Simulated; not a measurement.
# WO: magnetic order and moments, part 2 of 2

Aim, for WO: relax the cell, then find which magnetic order is lowest.

DFT PBEsol, scalar-relativistic, plane waves, PAW.

## Step 4: The relaxation

File input.yaml:

```yaml
crystal:
  lattice:
    - [2.7855412561, 0.0, 0.0]
    - [0.0, 2.7855412561, 0.0]
    - [0.0, 0.0, 2.7855412561]
  atoms:
    - { symbol: W, position: [0.0, 0.0, 0.0] }
    - { symbol: O, position: [0.5, 0.5, 0.5] }
basis:
  ecutwfc: 420
kpoints:
  mp_grid: { grid: [16, 16, 16] }
hamiltonian:
  xc: pbesol
scf:
  occupations: { method: gaussian, width: 0.1 }
output:
  forces: true
  stress: true
  eigenvalues: true
  write_density: true
  write_potential: true
  elf: true
  volumetric_format: npy
relax:
  adjacent_minimum: "off"
  f_tol: 0.01
  max_steps: 80
  cell: { stress_tol: 0.05 }
```

Run with:

```console
$ dft run input.yaml --threads 1 --pin off --max-ram 2560MiB --backend cpu --events-out ev --progress --plain --runs-dir out
```

Log (excerpt; [...] marks lines left out):

```text
Warning: RAYON_NUM_THREADS=1 ignored (pool sized by the plan → 1); use --threads N
[...]
Pseudopotentials: kind: paw
Pseudopotential: W, paw, valence charge 14, recommended cutoff 420 eV (normal), W.paw
Pseudopotential: O, paw, valence charge 6, recommended cutoff 420 eV (normal), O.paw
Functional definition: PBEsol
[...]
Crystal: 2 atoms, lattice volume = 21.614 Å³
Basis set: ecut = 420 eV, 437 PW (Γ), exchange–correlation on 40×40×40 points (8 copies of the dense FFT grid, shifted against one another)
Bands: 14, of which v1, the nominal top of the filled ones, is band 10 counted from 1 (9 counted from 0)
Symmetry: 48 space group operations
Space group: Pm-3m (ITA 221), of the structure as read, at distance tolerance 2.8e-5 Å
k-points: 165 of 4096
[...]
SCF iter   1: F=—  HF=-10814.230469 eV  |F-HF|=—  |Δ(HF+E_count)|=         —  Δρ=3.44e-2  dr2=1.06e-1  ethr=1.77e-3  ⟨swp⟩=5.0  Hψ=11219  notcnv=0
[...]
  atom   2  O      0.00000000    -0.00000000    -0.00000000
[...]
--- Stress (GPa, compression-positive) ---
        0.012935       0.000000      -0.000000
        0.000000       0.012935       0.000000
       -0.000000       0.000000       0.012935
  P = ⅓ Tr σ = 0.0129 GPa (0.129 kbar)
--- Band table (eV; the first three rows and the last of 165) ---
  k-point 0: bands = ["-54.1734", "-18.0928", "-18.0928", "-18.0928", "-1.2869", "15.4909", "15.4909", "15.4909", "15.7387", "15.7387", "18.4600", "23.0955", "23.0955", "23.0955"]
[...]
--- Relaxed structure (3 steps of the walk, 3 accepted, 1 SCFs on fresh bases) ---
  F+E_penalty+E_count = -10814.20421106 eV   max|allowed force component| = 2.531e-30 eV/Å   (the final SCF, on the basis selected at the relaxed cell)
  cell:  # Å, volume = 21.6685 Å³
    - [2.7878950439203103, 4.475655557610832e-34, -3.209883240645393e-35]
    - [5.1978792867560454e-34, 2.7878950439203103, 0.0]
    - [0.0, 0.0, 2.7878950439203103]
  atoms:
    - { symbol: W, position: [1.1523373540477414e-35, -5.581634058666315e-36, -1.0803162694198574e-36] }
    - { symbol: O, position: [0.5, 0.5, 0.5] }
```

Run time: 13 s. Hardware: 1 thread of Arm Neoverse V1, shared host; peak memory 0.34 GiB.

Step by step:

| step | energy from step 1 (eV/cell) | largest force component (eV/Å) | pressure (GPa) | volume (Å³) |
| --- | --- | --- | --- | --- |
| 1 | 0.0000 | 0.0000 | 0.69 | 21.61 |
| 2 | 0.0002 | 0.0000 | -0.37 | 21.70 |
| 3 | 0.0001 | 0.0000 | 0.00 | 21.67 |
| 4 | -0.0001 | 0.0000 | 0.01 | 21.67 |

Step 1 is the start. Step 4 repeats the geometry before it on a plane-wave basis chosen anew for that cell, so its energy need not be comparable with the rows above.

|  | before | after | change |
| --- | --- | --- | --- |
| a (Å) | 2.786 | 2.788 | +0.1 % |
| b (Å) | 2.786 | 2.788 | +0.1 % |
| c (Å) | 2.786 | 2.788 | +0.1 % |
| volume (Å³/atom) | 10.81 | 10.83 | +0.3 % |
| shortest distance (Å) | 2.412 | 2.414 | +0.1 % |
| space group (0.01 Å) | Pm-3m | Pm-3m | same |

Forces and stress were held to the start's 48 operations: a distortion of lower symmetry was not tested.

Density in a lattice plane of the grid's cell (edges 2.79 and 2.79 Å, at 0.500 of the third edge), which holds O.

Ten even steps from '0' (0.17 e/Å³) to '9' (7.65 e/Å³):
```
000000000000000000000000
000000000000000000000000
000000000000000000000000
000000000000000000000000
000000000011111000000000
000000001122222110000000
000000012344544321000000
000000113466766431100000
000000124578987542100000
000000124689998642100000
000000124578987542100000
000000113466766431100000
000000012344544321000000
000000001122222110000000
000000000011111000000000
000000000000000000000000
000000000000000000000000
000000000000000000000000
000000000000000000000000
000000000000000000000000
```
Columns run along the first of these edges and rows up along the second, over one cell in 24 and 20 even steps from the bottom left corner. Atoms in the plane (fractional): O at (0.50, 0.50).

ELF in the same plane.

Ten even steps from '0' (0.08) to '9' (0.80):
```
544432110000000001123444
444332111111111111123344
333322222233333222222333
322222234566666543222222
221122456788888765422112
111123578999999987532111
001135799999999999753110
001236899987778999863210
000247899876567899874200
000247899864346899874200
000247899876567899874200
001236899987778999863210
001135799999999999753110
111123578999999987532111
221122456788888765422112
322222234566666543222222
333322222233333222222333
444332111111111111123344
544432110000000001123444
554432210000000001223445
```
Columns run along the first of these edges and rows up along the second, over one cell in 24 and 20 even steps from the bottom left corner. Atoms in the plane (fractional): O at (0.50, 0.50).

Both are smooth fields of the valence electrons: close to the nuclei they are not physical.

Maxima of ELF outside the ion cores: 0.81 in the shell around O, 0.6 Å from O; 0.46 on the W–W line, 1.4 Å from W.

## Step 5: Magnetic start: large parallel starting moments

File input.yaml:

```yaml
crystal:
  lattice:
    - [2.7878950439, 0.0, 0.0]
    - [0.0, 2.7878950439, 0.0]
    - [0.0, 0.0, 2.7878950439]
  atoms:
    - { symbol: W, position: [0.0, 0.0, 0.0], spin: 2.5 }
    - { symbol: O, position: [0.5, 0.5, 0.5] }
basis:
  ecutwfc: 420
kpoints:
  mp_grid: { grid: [16, 16, 16] }
hamiltonian:
  xc: pbesol
scf:
  occupations: { method: gaussian, width: 0.1 }
  lower_state_search: "off"
output:
  forces: true
  stress: true
  eigenvalues: true
  populations: true
magnetization:
  spin_polarized: true
```

Run with:

```console
$ dft run input.yaml --threads 1 --pin off --max-ram 2560MiB --backend cpu --events-out ev --progress --plain --runs-dir out
```

Log (excerpt; [...] marks lines left out):

```text
Warning: RAYON_NUM_THREADS=1 ignored (pool sized by the plan → 1); use --threads N
[...]
[... 4 set-up lines as earlier in the session ...]
[...]
Crystal: 2 atoms, lattice volume = 21.669 Å³
Basis set: ecut = 420 eV, 437 PW (Γ), exchange–correlation on 40×40×40 points (8 copies of the dense FFT grid, shifted against one another)
Bands: 16, of which v1, the nominal top of the filled ones, is band 10 counted from 1 (9 counted from 0)
[... 2 set-up lines as earlier in the session ...]
Magnetic group: BNS 221.92 (UNI 1594), of the structure as read, at distance tolerance 2.8e-5 Å
k-points: 165 of 4096
[...]
Starting moments: Σ|m| = 2.5 μB on 1 of 2 sites
[...]
WARN: the starting moments were not kept: the SCF closed with an absolute magnetisation of 1.8e-5 μB, where they sum to 2.5 μB in size (1 site). That is at most 0.1 of that sum. Measured as dr2_m measures the in/out step, that magnetisation stands 7.4e-11 eV from none, at or under the [...]
Spin contamination: 0.0000 ħ² per cell (⟨S²⟩ above its minimum at these occupations)
Per-site moments (μB) at R_I (Å): [(1.161862281318585e-5, 0.9959350215796298), (8.83992260605129e-7, 0.9959350215796298)]
Free energy (F): -10814.204211 eV
[...]
E sigma→0 (E₀):  -10814.197887 eV
Entropy (-TS):   -0.012648 eV (-6.324 meV/atom)
Fermi energy:    20.820727 eV
[...]
--- Forces (eV/Å), atoms counted from 1 ---
  atom   1  W     -0.00000000    -0.00000000     0.00000000
  atom   2  O      0.00000000    -0.00000000    -0.00000000
[...]
--- Stress (GPa, compression-positive) ---
        0.012928       0.000000       0.000000
       -0.000000       0.012928       0.000000
        0.000000      -0.000000       0.012928
  P = ⅓ Tr σ = 0.0129 GPa (0.129 kbar)
--- Band table (eV; the first three rows and the last of 330) ---
  k-point 0 ↑: bands = ["-54.1734", "-18.0928", "-18.0928", "-18.0928", "-1.2869", "15.4909", "15.4909", "15.4909", "15.7387", "15.7387", "18.4600", "23.0955", "23.0955", "23.0955", "37.8681", "37.8681"]
[...]
--- Löwdin populations: 2 sites ---
  site symbol       q [e]    m [muB]
     0      W     13.2813     0.0000
     1      O      6.6293     0.0000
  spilling = 0.004470 (of n_electrons = 20.000000)
```

Run time: 13 s. Hardware: 1 thread of Arm Neoverse V1, shared host; peak memory 0.36 GiB.

Result: -5407.0989 eV/atom at zero smearing, pressure 0.01 GPa and no gap on the mesh. The moments have vanished. The log warns that the starting moments were lost.

## Step 6: Magnetic start: antiferromagnetic, doubled cell, propagation vector (0, 0, 1/2)

File input.yaml:

```yaml
crystal:
  lattice:
    - [2.7878950439, 0.0, 0.0]
    - [0.0, 2.7878950439, 0.0]
    - [0.0, 0.0, 5.5757900878]
  atoms:
    - { symbol: W, position: [0.0, 1.0, 1.0], spin: 1.0 }
    - { symbol: O, position: [0.5, 0.5, 0.25] }
    - { symbol: W, position: [0.0, 1.0, 0.5], spin: -1.0 }
    - { symbol: O, position: [0.5, 0.5, 0.75] }
basis:
  ecutwfc: 420
kpoints:
  mp_grid: { grid: [16, 16, 8] }
hamiltonian:
  xc: pbesol
scf:
  occupations: { method: gaussian, width: 0.1 }
  lower_state_search: "off"
output:
  forces: true
  stress: true
  eigenvalues: true
  populations: true
magnetization:
  spin_polarized: true
```

Run with:

```console
$ dft run input.yaml --threads 1 --pin off --max-ram 2560MiB --backend cpu --events-out ev --progress --plain --runs-dir out
```

Log (excerpt; [...] marks lines left out):

```text
Warning: RAYON_NUM_THREADS=1 ignored (pool sized by the plan → 1); use --threads N
[...]
[... 4 set-up lines as earlier in the session ...]
[...]
Crystal: 4 atoms, lattice volume = 43.337 Å³
Basis set: ecut = 420 eV, 855 PW (Γ), exchange–correlation on 40×40×80 points (8 copies of the dense FFT grid, shifted against one another)
Bands: 26, of which v1, the nominal top of the filled ones, is band 20 counted from 1 (19 counted from 0)
Symmetry: 16 space group operations
Space group: P4/mmm (ITA 123), of the structure as read, at distance tolerance 3.5e-5 Å
Magnetic group: BNS 123.348 (UNI 1008), of the structure as read, at distance tolerance 3.5e-5 Å
k-points: 225 of 2048
[...]
Starting moments: Σ|m| = 2 μB on 2 of 4 sites
Starting magnetic order: antiferromagnet; a translation exchanges its spin sublattices: spin-degenerate at every k-point
[...]
WARN: the starting moments were not kept: the SCF closed with an absolute magnetisation of 3.0e-6 μB, where they sum to 2 μB in size (2 sites). That is at most 0.1 of that sum. Measured as dr2_m measures the in/out step, that magnetisation stands 1.3e-12 eV from none, at or under the [...]
Per-site moments (μB) at R_I (Å): [(-4.949691240579018e-7, 0.9959350215796298), (-2.48862385913753e-24, 0.9959350215796298), (4.949691240579016e-7, 0.9959350215796297), (-5.958709539054581e-23, 0.9959350215796297)]
Free energy (F): -21628.408422 eV
[...]
E sigma→0 (E₀):  -21628.395774 eV
Entropy (-TS):   -0.025296 eV (-6.324 meV/atom)
Fermi energy:    20.820728 eV
[...]
--- Forces (eV/Å), atoms counted from 1 ---
  atom   1  W     -0.00000000     0.00000000     0.00000000
  atom   2  O      0.00000000     0.00000000    -0.00000000
  atom   3  W      0.00000000     0.00000000     0.00000000
  atom   4  O      0.00000000     0.00000000     0.00000000
[...]
--- Stress (GPa, compression-positive) ---
        0.012932       0.000000       0.000000
        0.000000       0.012932       0.000000
        0.000000       0.000000       0.012936
  P = ⅓ Tr σ = 0.0129 GPa (0.129 kbar)
--- Band table (eV; the first three rows and the last of 450) ---
[... band rows left out ...]
[...]
--- Löwdin populations: 4 sites ---
  site symbol       q [e]    m [muB]
     0      W     13.2813    -0.0000
     1      O      6.6293     0.0000
     2      W     13.2813     0.0000
     3      O      6.6293     0.0000
  spilling = 0.004470 (of n_electrons = 40.000000)
```

It took 24 s on 1 thread of Arm Neoverse V1, shared host; peak memory 0.53 GiB.

Result: -5407.0989 eV/atom at zero smearing, pressure 0.01 GPa and no gap on the mesh. The moments have vanished. The log warns that the starting moments were lost.

## Step 7: The magnetic starts in order of energy

All runs keep the base geometry. A propagation vector, in units of the reciprocal vectors, doubles the cell. Energies are extrapolated to zero smearing. The moments by site are integrated in spheres around the atoms, sized by the neighbour distance.

```
                                                          start                    ends  energy above the lowest (meV/atom)  site moments (μB)  gap on the mesh (eV)  pressure (GPa)  CPU time
                                                        no spin  non-magnetic (imposed)                                0.00               none                 metal             0.0      13 s
                                large parallel starting moments            non-magnetic                                0.00     none over 0.05                 metal             0.0      13 s
antiferromagnetic, doubled cell, propagation vector (0, 0, 1/2)            non-magnetic                                0.00     none over 0.05                 metal             0.0      24 s
```

## Step 8: Outcome

This closing draws on all 2 parts. Changes of volume or cell count from the first structure of part 1.

| quantity | value |
| --- | --- |
| relaxed cell | a = 2.788 Å, b = 2.788 Å, c = 2.788 Å, α = 90.00°, β = 90.00°, γ = 90.00° |
| space group (0.01 Å) | Pm-3m (No. 221) |
| volume | 10.83 Å³/atom |
| formation energy (elements from runs with the same settings, not shown) | +0.33 eV/atom |
| magnetic state | non-magnetic from all starts in the table |

The volume changed by +35 %, so the start was far from this level's equilibrium or the structure changed its character. No start in the table keeps a moment. The runs treat W without spin-orbit coupling.
